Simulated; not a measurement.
# AcSb (rocksalt): from the first guess to the electronic structure

What volume does AcSb (rocksalt) take, and is it a metal or an insulator at this level? The pressure is brought towards zero step by step, and the electronic structure follows. The start comes from a prototype table, not from a measured structure.

Program: an electronic-structure code. Level of theory: DFT r²SCAN, scalar-relativistic, plane waves, PAW (the target; the first runs use scalar-relativistic PBE). These are calculated values, not measurements.

2 further runs of the same task are left out: 2 that didn't finish.

### Step 1. The starting structure

Symmetry: Fm-3m, No. 225, cubic system. Conventional cell: a = 7.209 Å, b = 7.209 Å, c = 7.209 Å, α = 90.00°, β = 90.00°, γ = 90.00°. Ac (site symmetry m-3m) is surrounded by 6 Sb at 3.60 Å. Sb (site symmetry m-3m) has 6 Ac at 3.60 Å as nearest neighbours.

As a file:

```
Ac Sb
1.0
     0.00000    3.60475    3.60475
     3.60475    0.00000    3.60475
     3.60475    3.60475    0.00000
Ac Sb
1 1
Direct
  0.50000 0.50000 0.50000
  0.00000 0.00000 0.00000
```

### Step 2. At the starting volume (PBE, 6×6×6 mesh)

File input.yaml:

```yaml
crystal:
  lattice:
    - [0.0, 3.6047460038, 3.6047460038]
    - [3.6047460038, 0.0, 3.6047460038]
    - [3.6047460038, 3.6047460038, 0.0]
  atoms:
    - { symbol: Ac, position: [0.5, 0.5, 0.5] }
    - { symbol: Sb, position: [0.0, 0.0, 0.0] }
basis:
  ecutwfc: 600
  ecutrho_ratio: 5
kpoints:
  mp_grid: { grid: [6, 6, 6] }
hamiltonian:
  xc: pbe
scf:
  occupations: { method: gaussian, width: 0.05 }
output:
  forces: true
  stress: true
  eigenvalues: true
```

On the command line:

```
dft run input.yaml --threads 2 --pin off --max-ram 3072MiB --backend cpu --events-out ev --progress --plain --runs-dir out
```

Standard output, cut to the lines that bear on the results:

```text
Warning: RAYON_NUM_THREADS=2 ignored (pool sized by the plan → 2); use --threads N
[...]
Pseudopotentials: kind: paw
Pseudopotential: Ac, paw, valence charge 21, recommended cutoff 590 eV (normal), Ac.paw
Pseudopotential: Sb, paw, valence charge 15, recommended cutoff 420 eV (normal), Sb.paw
Functional definition: PBE
[...]
Crystal: 2 atoms, lattice volume = 93.682 Å³
Basis set: ecut = 600 eV, 3119 PW (Γ), exchange–correlation on 96×96×96 points (8 copies of the dense FFT grid, shifted against one another)
Bands: 22, of which v1, the nominal top of the filled ones, is band 18 counted from 1 (17 counted from 0)
Symmetry: 48 space group operations
Space group: Fm-3m (ITA 225), of the structure as read, at distance tolerance 4.5e-5 Å
k-points: 16 of 216
[...]
SCF iter   1: F=—  HF=-22521.715896 eV  |F-HF|=—  |Δ(HF+E_count)|=         —  Δρ=3.23e-2  dr2=1.61e0  ethr=3.10e-3  ⟨swp⟩=10.9  Hψ=2298  notcnv=0
[...]
SCF iter   8: F=-22521.188667 eV  HF=-22521.188667 eV  |F-HF|=5.18e-8  |Δ(HF+E_count)|=   2.20e-7  Δρ=7.35e-6  dr2=6.54e-8  ethr=2.78e-10  ⟨swp⟩=8.2  Hψ=2275  notcnv=0
[...]
SCF converged after 8 iterations
Free energy (F): -22521.188667 eV
[...]
E sigma→0 (E₀):  -22521.188524 eV
Entropy (-TS):   -0.000287 eV (-0.143 meV/atom)
Fermi energy:    8.282448 eV
[...]
--- Forces (eV/Å), atoms counted from 1 ---
  atom   1  Ac     0.00000000    -0.00000000    -0.00000000
  atom   2  Sb    -0.00000000    -0.00000000    -0.00000000
[...]
--- Stress (GPa, compression-positive) ---
       -5.917417       0.000000       0.000000
       -0.000000      -5.917417      -0.000000
       -0.000000       0.000000      -5.917417
  P = ⅓ Tr σ = -5.9174 GPa (-59.174 kbar)
--- Band table (eV; the first three rows and the last of 16) ---
  k-point 0: bands = ["-67.0601", "-67.0601", "-67.0601", "-67.0451", "-67.0451", "-27.7166", "-19.3976", "-19.3976", "-19.3843", "-19.3843", "-19.3843", "-7.2595", "-7.2595", "-7.2595", "-0.2362", "8.2323", "8.2323", "8.2323", "9.5751", "9.5751", "9.5751", "9.6598"]
[...]
```

It took 4.6 s on 2 threads of Arm Neoverse N1, shared host; peak memory 0.56 GiB.

Result: volume 46.841 Å³/atom, pressure -5.92 GPa, mesh gap 0.10 eV.

### Step 3. Next volume: 44.993 Å³/atom (PBE, 6×6×6 mesh)

Edit input.yaml of step 2 so:

```diff
@@ -2,5 +2,5 @@
   lattice:
-    - [0.0, 3.6047460038, 3.6047460038]
-    - [3.6047460038, 0.0, 3.6047460038]
-    - [3.6047460038, 3.6047460038, 0.0]
+    - [0.0, 3.5567069058, 3.5567069058]
+    - [3.5567069058, 0.0, 3.5567069058]
+    - [3.5567069058, 3.5567069058, 0.0]
   atoms:
```

On the command line:

```
dft run input.yaml --threads 2 --pin off --max-ram 3072MiB --backend cpu --events-out ev --progress --plain --runs-dir out
```

Standard output, cut to the lines that bear on the results:

```text
Warning: RAYON_NUM_THREADS=2 ignored (pool sized by the plan → 2); use --threads N
[...]
[... 4 set-up lines as earlier in the session ...]
[...]
Crystal: 2 atoms, lattice volume = 89.986 Å³
Basis set: ecut = 600 eV, 2975 PW (Γ), exchange–correlation on 90×90×90 points (8 copies of the dense FFT grid, shifted against one another)
Bands: 22, of which v1, the nominal top of the filled ones, is band 18 counted from 1 (17 counted from 0)
[... 2 set-up lines as earlier in the session ...]
k-points: 16 of 216
[...]
SCF iter   1: F=—  HF=-22521.858432 eV  |F-HF|=—  |Δ(HF+E_count)|=         —  Δρ=3.31e-2  dr2=1.62e0  ethr=3.10e-3  ⟨swp⟩=10.8  Hψ=2310  notcnv=0
[...]
SCF iter   8: F=-22521.314999 eV  HF=-22521.314999 eV  |F-HF|=2.74e-8  |Δ(HF+E_count)|=   1.49e-7  Δρ=5.82e-6  dr2=3.47e-8  ethr=2.78e-10  ⟨swp⟩=7.6  Hψ=2166  notcnv=0
[...]
SCF converged after 8 iterations
Free energy (F): -22521.314999 eV
[...]
E sigma→0 (E₀):  -22521.314666 eV
Entropy (-TS):   -0.000666 eV (-0.333 meV/atom)
Fermi energy:    8.704172 eV
[...]
--- Forces (eV/Å), atoms counted from 1 ---
  atom   1  Ac     0.00000000    -0.00000000    -0.00000000
  atom   2  Sb    -0.00000000     0.00000000     0.00000000
[...]
--- Stress (GPa, compression-positive) ---
       -4.999551      -0.000000       0.000000
       -0.000000      -4.999551      -0.000000
       -0.000000      -0.000000      -4.999551
  P = ⅓ Tr σ = -4.9996 GPa (-49.996 kbar)
--- Band table (eV; the first three rows and the last of 16) ---
  k-point 0: bands = ["-66.4411", "-66.4411", "-66.4411", "-66.4264", "-66.4264", "-27.1150", "-18.9527", "-18.9527", "-18.9376", "-18.9376", "-18.9376", "-6.6751", "-6.6751", "-6.6751", "0.1130", "8.6840", "8.6840", "8.6840", "10.0340", "10.0340", "10.0340", "10.3096"]
[...]
```

Wall time 4.3 s (2 threads of Arm Neoverse N1, shared host); peak memory 0.53 GiB.

In short: volume 44.993 Å³/atom, pressure -5.00 GPa, gap on the mesh 0.04 eV.

### Step 4. Stepping to 42.743 Å³/atom (PBE, 6×6×6 mesh)

Edit input.yaml of step 3 so:

```diff
@@ -2,5 +2,5 @@
   lattice:
-    - [0.0, 3.5567069058, 3.5567069058]
-    - [3.5567069058, 0.0, 3.5567069058]
-    - [3.5567069058, 3.5567069058, 0.0]
+    - [0.0, 3.4964120898, 3.4964120898]
+    - [3.4964120898, 0.0, 3.4964120898]
+    - [3.4964120898, 3.4964120898, 0.0]
   atoms:
```

On the command line:

```
dft run input.yaml --threads 2 --pin off --max-ram 3072MiB --backend cpu --events-out ev --progress --plain --runs-dir out
```

Standard output, cut to the lines that bear on the results:

```text
Warning: RAYON_NUM_THREADS=2 ignored (pool sized by the plan → 2); use --threads N
[...]
[... 4 set-up lines as earlier in the session ...]
[...]
Crystal: 2 atoms, lattice volume = 85.487 Å³
Basis set: ecut = 600 eV, 2837 PW (Γ), exchange–correlation on 90×90×90 points (8 copies of the dense FFT grid, shifted against one another)
Bands: 22, of which v1, the nominal top of the filled ones, is band 18 counted from 1 (17 counted from 0)
[... 1 set-up line as earlier in the session ...]
Space group: Fm-3m (ITA 225), of the structure as read, at distance tolerance 4.4e-5 Å
k-points: 16 of 216
[...]
SCF iter   1: F=—  HF=-22522.000287 eV  |F-HF|=—  |Δ(HF+E_count)|=         —  Δρ=3.42e-2  dr2=1.64e0  ethr=3.10e-3  ⟨swp⟩=10.2  Hψ=2227  notcnv=0
[...]
SCF iter   7: F=-22521.435829 eV  HF=-22521.435829 eV  |F-HF|=2.93e-8  |Δ(HF+E_count)|=   5.23e-8  Δρ=1.16e-5  dr2=5.26e-8  ethr=2.78e-10  ⟨swp⟩=9.6  Hψ=2216  notcnv=0
[...]
SCF converged after 7 iterations
Free energy (F): -22521.435829 eV
[...]
E sigma→0 (E₀):  -22521.435501 eV
Entropy (-TS):   -0.000657 eV (-0.328 meV/atom)
Fermi energy:    9.262169 eV
[...]
--- Forces (eV/Å), atoms counted from 1 ---
  atom   1  Ac     0.00000000    -0.00000000    -0.00000000
  atom   2  Sb    -0.00000000    -0.00000000     0.00000000
[...]
--- Stress (GPa, compression-positive) ---
       -3.532206      -0.000000      -0.000000
        0.000000      -3.532206       0.000000
       -0.000000      -0.000000      -3.532206
  P = ⅓ Tr σ = -3.5322 GPa (-35.322 kbar)
--- Band table (eV; the first three rows and the last of 16) ---
  k-point 0: bands = ["-65.6232", "-65.6232", "-65.6232", "-65.6090", "-65.6090", "-26.3221", "-18.3718", "-18.3718", "-18.3540", "-18.3540", "-18.3540", "-5.9058", "-5.9058", "-5.9058", "0.5730", "9.2832", "9.2832", "9.2832", "10.6390", "10.6390", "10.6390", "11.1753"]
[...]
```

It took 4.2 s on 2 threads of Arm Neoverse N1, shared host; peak memory 0.52 GiB.

Read off: volume 42.743 Å³/atom, pressure -3.53 GPa, metallic.

### Step 5. Next volume: 40.606 Å³/atom (PBE, 6×6×6 mesh)

Edit input.yaml of step 4 so:

```diff
@@ -2,5 +2,5 @@
   lattice:
-    - [0.0, 3.4964120898, 3.4964120898]
-    - [3.4964120898, 0.0, 3.4964120898]
-    - [3.4964120898, 3.4964120898, 0.0]
+    - [0.0, 3.4371394173, 3.4371394173]
+    - [3.4371394173, 0.0, 3.4371394173]
+    - [3.4371394173, 3.4371394173, 0.0]
   atoms:
```

On the command line:

```
dft run input.yaml --threads 2 --pin off --max-ram 3072MiB --backend cpu --events-out ev --progress --plain --runs-dir out
```

Standard output, cut to the lines that bear on the results:

```text
Warning: RAYON_NUM_THREADS=2 ignored (pool sized by the plan → 2); use --threads N
[...]
[... 4 set-up lines as earlier in the session ...]
[...]
Crystal: 2 atoms, lattice volume = 81.212 Å³
Basis set: ecut = 600 eV, 2733 PW (Γ), exchange–correlation on 90×90×90 points (8 copies of the dense FFT grid, shifted against one another)
Bands: 22, of which v1, the nominal top of the filled ones, is band 18 counted from 1 (17 counted from 0)
[... 1 set-up line as earlier in the session ...]
Space group: Fm-3m (ITA 225), of the structure as read, at distance tolerance 4.3e-5 Å
k-points: 16 of 216
[...]
SCF iter   1: F=—  HF=-22522.092719 eV  |F-HF|=—  |Δ(HF+E_count)|=         —  Δρ=3.54e-2  dr2=1.67e0  ethr=3.10e-3  ⟨swp⟩=9.9  Hψ=2225  notcnv=0
[...]
SCF iter   7: F=-22521.506085 eV  HF=-22521.506085 eV  |F-HF|=1.40e-8  |Δ(HF+E_count)|=   7.79e-8  Δρ=7.94e-6  dr2=2.81e-8  ethr=2.78e-10  ⟨swp⟩=10.4  Hψ=2273  notcnv=0
[...]
SCF converged after 7 iterations
Free energy (F): -22521.506085 eV
[...]
E sigma→0 (E₀):  -22521.506024 eV
Entropy (-TS):   -0.000122 eV (-0.061 meV/atom)
Fermi energy:    9.847438 eV
[...]
--- Forces (eV/Å), atoms counted from 1 ---
  atom   1  Ac     0.00000000    -0.00000000    -0.00000000
  atom   2  Sb    -0.00000000     0.00000000     0.00000000
[...]
--- Stress (GPa, compression-positive) ---
       -1.639208      -0.000000       0.000000
        0.000000      -1.639208       0.000000
       -0.000000       0.000000      -1.639208
  P = ⅓ Tr σ = -1.6392 GPa (-16.392 kbar)
--- Band table (eV; the first three rows and the last of 16) ---
  k-point 0: bands = ["-64.7745", "-64.7745", "-64.7745", "-64.7607", "-64.7607", "-25.5022", "-17.7604", "-17.7604", "-17.7395", "-17.7395", "-17.7395", "-5.1109", "-5.1109", "-5.1109", "1.0589", "9.9156", "9.9156", "9.9156", "11.2680", "11.2680", "11.2680", "12.0225"]
[...]
```

Run time: 3.5 s. Hardware: 2 threads of Arm Neoverse N1, shared host; peak memory 0.51 GiB.

In short: volume 40.606 Å³/atom, pressure -1.64 GPa, a metal on this mesh.

### Step 6. Volume 39.151 Å³/atom (PBE, 6×6×6 mesh)

Edit input.yaml of step 5 so:

```diff
@@ -2,5 +2,5 @@
   lattice:
-    - [0.0, 3.4371394173, 3.4371394173]
-    - [3.4371394173, 0.0, 3.4371394173]
-    - [3.4371394173, 3.4371394173, 0.0]
+    - [0.0, 3.3955795867, 3.3955795867]
+    - [3.3955795867, 0.0, 3.3955795867]
+    - [3.3955795867, 3.3955795867, 0.0]
   atoms:
```

On the command line:

```
dft run input.yaml --threads 2 --pin off --max-ram 3072MiB --backend cpu --events-out ev --progress --plain --runs-dir out
```

Standard output, cut to the lines that bear on the results:

```text
Warning: RAYON_NUM_THREADS=2 ignored (pool sized by the plan → 2); use --threads N
[...]
[... 4 set-up lines as earlier in the session ...]
[...]
Crystal: 2 atoms, lattice volume = 78.302 Å³
Basis set: ecut = 600 eV, 2637 PW (Γ), exchange–correlation on 90×90×90 points (8 copies of the dense FFT grid, shifted against one another)
Bands: 22, of which v1, the nominal top of the filled ones, is band 18 counted from 1 (17 counted from 0)
[... 2 set-up lines as earlier in the session ...]
k-points: 16 of 216
[...]
SCF iter   1: F=—  HF=-22522.125231 eV  |F-HF|=—  |Δ(HF+E_count)|=         —  Δρ=3.63e-2  dr2=1.71e0  ethr=3.10e-3  ⟨swp⟩=11.1  Hψ=2234  notcnv=0
[...]
SCF iter   7: F=-22521.521336 eV  HF=-22521.521336 eV  |F-HF|=4.68e-8  |Δ(HF+E_count)|=   1.66e-7  Δρ=1.01e-5  dr2=6.40e-8  ethr=2.78e-10  ⟨swp⟩=10.0  Hψ=2206  notcnv=0
[...]
SCF converged after 7 iterations
Free energy (F): -22521.521336 eV
[...]
E sigma→0 (E₀):  -22521.521331 eV
Entropy (-TS):   -0.000009 eV (-0.004 meV/atom)
Fermi energy:    10.281391 eV
[...]
--- Forces (eV/Å), atoms counted from 1 ---
  atom   1  Ac     0.00000000    -0.00000000    -0.00000000
  atom   2  Sb    -0.00000000    -0.00000000    -0.00000000
[...]
--- Stress (GPa, compression-positive) ---
        0.014282      -0.000000      -0.000000
       -0.000000       0.014282       0.000000
       -0.000000       0.000000       0.014282
  P = ⅓ Tr σ = 0.0143 GPa (0.143 kbar)
--- Band table (eV; the first three rows and the last of 16) ---
  k-point 0: bands = ["-64.1510", "-64.1510", "-64.1510", "-64.1376", "-64.1376", "-24.9022", "-17.3051", "-17.3051", "-17.2818", "-17.2818", "-17.2818", "-4.5296", "-4.5296", "-4.5296", "1.4222", "10.3872", "10.3872", "10.3872", "11.7308", "11.7308", "11.7308", "12.5398"]
[...]
```

It took 3.5 s on 2 threads of Arm Neoverse N1, shared host; peak memory 0.51 GiB.

This gives: volume 39.151 Å³/atom, pressure 0.01 GPa, no gap.

### Step 7. First run at r²SCAN

Edit input.yaml of step 6 so:

```diff
@@ -12,5 +12,5 @@
 kpoints:
-  mp_grid: { grid: [6, 6, 6] }
+  mp_grid: { grid: [10, 10, 10] }
 hamiltonian:
-  xc: pbe
+  xc: r2scan
 scf:
```

On the command line:

```
dft run input.yaml --threads 2 --pin off --max-ram 3072MiB --backend cpu --events-out ev --progress --plain --runs-dir out
```

Standard output, cut to the lines that bear on the results:

```text
Warning: RAYON_NUM_THREADS=2 ignored (pool sized by the plan → 2); use --threads N
[...]
[... 2 set-up lines as earlier in the session ...]
Pseudopotential: Sb, paw, valence charge 15, recommended cutoff 500 eV (meta_gga), Sb.paw
Functional definition: r2SCAN
[...]
Crystal: 2 atoms, lattice volume = 78.302 Å³
Basis set: ecut = 600 eV, 2637 PW (Γ), exchange–correlation on 180×180×180 points (64 copies of the dense FFT grid, shifted against one another)
Bands: 22, of which v1, the nominal top of the filled ones, is band 18 counted from 1 (17 counted from 0)
[... 2 set-up lines as earlier in the session ...]
k-points: 47 of 1000
[...]
SCF iter   1: F=—  HF=-22545.005952 eV  |F-HF|=—  |Δ(HF+E_count)|=         —  Δρ=3.33e-2  dr2=1.22e0  dr2_τ=5.54e-3  ethr=3.10e-3  ⟨swp⟩=10.3  Hψ=6684  notcnv=0
[...]
SCF iter   7: F=-22544.871885 eV  HF=-22544.871885 eV  |F-HF|=1.62e-9  |Δ(HF+E_count)|=   1.82e-7  Δρ=2.41e-6  dr2=3.89e-9  dr2_τ=4.25e-10  ethr=2.78e-10  ⟨swp⟩=10.0  Hψ=6254  notcnv=0
[...]
SCF converged after 7 iterations
Free energy (F): -22544.871885 eV
[...]
E sigma→0 (E₀):  -22544.871845 eV
Entropy (-TS):   -0.000080 eV (-0.040 meV/atom)
Fermi energy:    10.325398 eV
[...]
--- Forces (eV/Å), atoms counted from 1 ---
  atom   1  Ac     0.00000000    -0.00000000     0.00000000
  atom   2  Sb    -0.00000000     0.00000000     0.00000000
[...]
--- Stress (GPa, compression-positive) ---
        0.333226      -0.000000      -0.000000
       -0.000000       0.333226       0.000000
       -0.000000      -0.000000       0.333226
  P = ⅓ Tr σ = 0.3332 GPa (3.332 kbar)
--- Band table (eV; the first three rows and the last of 47) ---
  k-point 0: bands = ["-65.7348", "-65.7348", "-65.7348", "-65.7174", "-65.7174", "-25.9261", "-17.9551", "-17.9551", "-17.9287", "-17.9287", "-17.9287", "-5.1514", "-5.1514", "-5.1514", "1.0472", "10.2820", "10.2820", "10.2820", "11.9712", "11.9712", "11.9712", "12.7460"]
[...]
```

It took 14 s on 2 threads of Arm Neoverse N1, shared host; peak memory 0.94 GiB.

This gives: volume 39.151 Å³/atom, pressure 0.33 GPa, gap on the mesh 0.09 eV.

### Step 8. Volume 39.308 Å³/atom

Edit input.yaml of step 7 so:

```diff
@@ -2,5 +2,5 @@
   lattice:
-    - [0.0, 3.3955795867, 3.3955795867]
-    - [3.3955795867, 0.0, 3.3955795867]
-    - [3.3955795867, 3.3955795867, 0.0]
+    - [0.0, 3.4001010029, 3.4001010029]
+    - [3.4001010029, 0.0, 3.4001010029]
+    - [3.4001010029, 3.4001010029, 0.0]
   atoms:
```

On the command line:

```
dft run input.yaml --threads 2 --pin off --max-ram 3072MiB --backend cpu --events-out ev --progress --plain --runs-dir out
```

Standard output, cut to the lines that bear on the results:

```text
Warning: RAYON_NUM_THREADS=2 ignored (pool sized by the plan → 2); use --threads N
[...]
[... 4 set-up lines as earlier in the session ...]
[...]
Crystal: 2 atoms, lattice volume = 78.615 Å³
Basis set: ecut = 600 eV, 2685 PW (Γ), exchange–correlation on 180×180×180 points (64 copies of the dense FFT grid, shifted against one another)
Bands: 22, of which v1, the nominal top of the filled ones, is band 18 counted from 1 (17 counted from 0)
[... 2 set-up lines as earlier in the session ...]
k-points: 47 of 1000
[...]
SCF iter   1: F=—  HF=-22545.005042 eV  |F-HF|=—  |Δ(HF+E_count)|=         —  Δρ=3.32e-2  dr2=1.22e0  dr2_τ=5.47e-3  ethr=3.10e-3  ⟨swp⟩=10.4  Hψ=6697  notcnv=0
[...]
SCF iter   7: F=-22544.872330 eV  HF=-22544.872330 eV  |F-HF|=4.18e-10  |Δ(HF+E_count)|=   1.33e-7  Δρ=2.52e-6  dr2=5.47e-9  dr2_τ=4.65e-10  ethr=2.78e-10  ⟨swp⟩=10.1  Hψ=6481  notcnv=0
[...]
SCF converged after 7 iterations
Free energy (F): -22544.872330 eV
[...]
E sigma→0 (E₀):  -22544.872295 eV
Entropy (-TS):   -0.000068 eV (-0.034 meV/atom)
Fermi energy:    10.277189 eV
[...]
--- Forces (eV/Å), atoms counted from 1 ---
  atom   1  Ac     0.00000000     0.00000000     0.00000000
  atom   2  Sb    -0.00000000     0.00000000    -0.00000000
[...]
--- Stress (GPa, compression-positive) ---
        0.124534      -0.000000       0.000000
       -0.000000       0.124534      -0.000000
        0.000000      -0.000000       0.124534
  P = ⅓ Tr σ = 0.1245 GPa (1.245 kbar)
--- Band table (eV; the first three rows and the last of 47) ---
  k-point 0: bands = ["-65.8049", "-65.8049", "-65.8049", "-65.7876", "-65.7876", "-25.9934", "-18.0053", "-18.0053", "-17.9792", "-17.9792", "-17.9792", "-5.2165", "-5.2165", "-5.2165", "1.0073", "10.2296", "10.2296", "10.2296", "11.9197", "11.9197", "11.9197", "12.6886"]
[...]
```

It took 14 s on 2 threads of Arm Neoverse N1, shared host; peak memory 0.94 GiB.

In short: volume 39.308 Å³/atom, pressure 0.12 GPa, mesh gap 0.10 eV.

### Step 9. Next volume: 39.403 Å³/atom

Edit input.yaml of step 8 so:

```diff
@@ -2,5 +2,5 @@
   lattice:
-    - [0.0, 3.4001010029, 3.4001010029]
-    - [3.4001010029, 0.0, 3.4001010029]
-    - [3.4001010029, 3.4001010029, 0.0]
+    - [0.0, 3.4028412378, 3.4028412378]
+    - [3.4028412378, 0.0, 3.4028412378]
+    - [3.4028412378, 3.4028412378, 0.0]
   atoms:
```

On the command line:

```
dft run input.yaml --threads 2 --pin off --max-ram 3072MiB --backend cpu --events-out ev --progress --plain --runs-dir out
```

Standard output, cut to the lines that bear on the results:

```text
Warning: RAYON_NUM_THREADS=2 ignored (pool sized by the plan → 2); use --threads N
[...]
[... 4 set-up lines as earlier in the session ...]
[...]
Crystal: 2 atoms, lattice volume = 78.805 Å³
Basis set: ecut = 600 eV, 2685 PW (Γ), exchange–correlation on 180×180×180 points (64 copies of the dense FFT grid, shifted against one another)
Bands: 22, of which v1, the nominal top of the filled ones, is band 18 counted from 1 (17 counted from 0)
[... 2 set-up lines as earlier in the session ...]
k-points: 47 of 1000
[...]
SCF iter   1: F=—  HF=-22545.004294 eV  |F-HF|=—  |Δ(HF+E_count)|=         —  Δρ=3.32e-2  dr2=1.22e0  dr2_τ=5.42e-3  ethr=3.10e-3  ⟨swp⟩=10.4  Hψ=6717  notcnv=0
[...]
SCF iter   7: F=-22544.872405 eV  HF=-22544.872405 eV  |F-HF|=3.78e-9  |Δ(HF+E_count)|=   2.07e-7  Δρ=2.13e-6  dr2=1.70e-9  dr2_τ=2.97e-10  ethr=2.78e-10  ⟨swp⟩=9.9  Hψ=6286  notcnv=0
[...]
SCF converged after 7 iterations
Free energy (F): -22544.872405 eV
[...]
E sigma→0 (E₀):  -22544.872374 eV
Entropy (-TS):   -0.000062 eV (-0.031 meV/atom)
Fermi energy:    10.248094 eV
[...]
--- Forces (eV/Å), atoms counted from 1 ---
  atom   1  Ac     0.00000000     0.00000000     0.00000000
  atom   2  Sb    -0.00000000     0.00000000     0.00000000
[...]
--- Stress (GPa, compression-positive) ---
       -0.000331      -0.000000       0.000000
        0.000000      -0.000331       0.000000
        0.000000       0.000000      -0.000331
  P = ⅓ Tr σ = -0.0003 GPa (-0.003 kbar)
--- Band table (eV; the first three rows and the last of 47) ---
  k-point 0: bands = ["-65.8474", "-65.8474", "-65.8474", "-65.8300", "-65.8300", "-26.0341", "-18.0355", "-18.0355", "-18.0096", "-18.0096", "-18.0096", "-5.2559", "-5.2559", "-5.2559", "0.9832", "10.1980", "10.1980", "10.1980", "11.8885", "11.8885", "11.8885", "12.6539"]
[...]
```

Run time: 14 s. Hardware: 2 threads of Arm Neoverse N1, shared host; peak memory 0.94 GiB.

This gives: volume 39.403 Å³/atom, pressure 0.00 GPa, gap on the mesh 0.10 eV.

### Step 10. Pressure against volume so far

| step | level | mesh | relaxed | volume (Å³/atom) | pressure (GPa) |
| --- | --- | --- | --- | --- | --- |
| 2 | PBE | 6×6×6 | nothing | 46.841 | -5.92 |
| 3 | PBE | 6×6×6 | nothing | 44.993 | -5.00 |
| 4 | PBE | 6×6×6 | nothing | 42.743 | -3.53 |
| 5 | PBE | 6×6×6 | nothing | 40.606 | -1.64 |
| 6 | PBE | 6×6×6 | nothing | 39.151 | 0.01 |
| 7 | r²SCAN | 10×10×10 | nothing | 39.151 | 0.33 |
| 8 | r²SCAN | 10×10×10 | nothing | 39.308 | 0.12 |
| 9 | r²SCAN | 10×10×10 | nothing | 39.403 | 0.00 |

The cell before and after:

| cell as typed | before | after | change |
| --- | --- | --- | --- |
| a (Å) | 5.098 | 4.812 | -5.6 % |
| b (Å) | 5.098 | 4.812 | -5.6 % |
| c (Å) | 5.098 | 4.812 | -5.6 % |
| volume (Å³/atom) | 46.841 | 39.403 | -15.9 % |
| shortest distance (Å) | 3.605 | 3.403 | -5.6 % |
| space group | Fm-3m | Fm-3m | same |

[end of part 1 of 2]
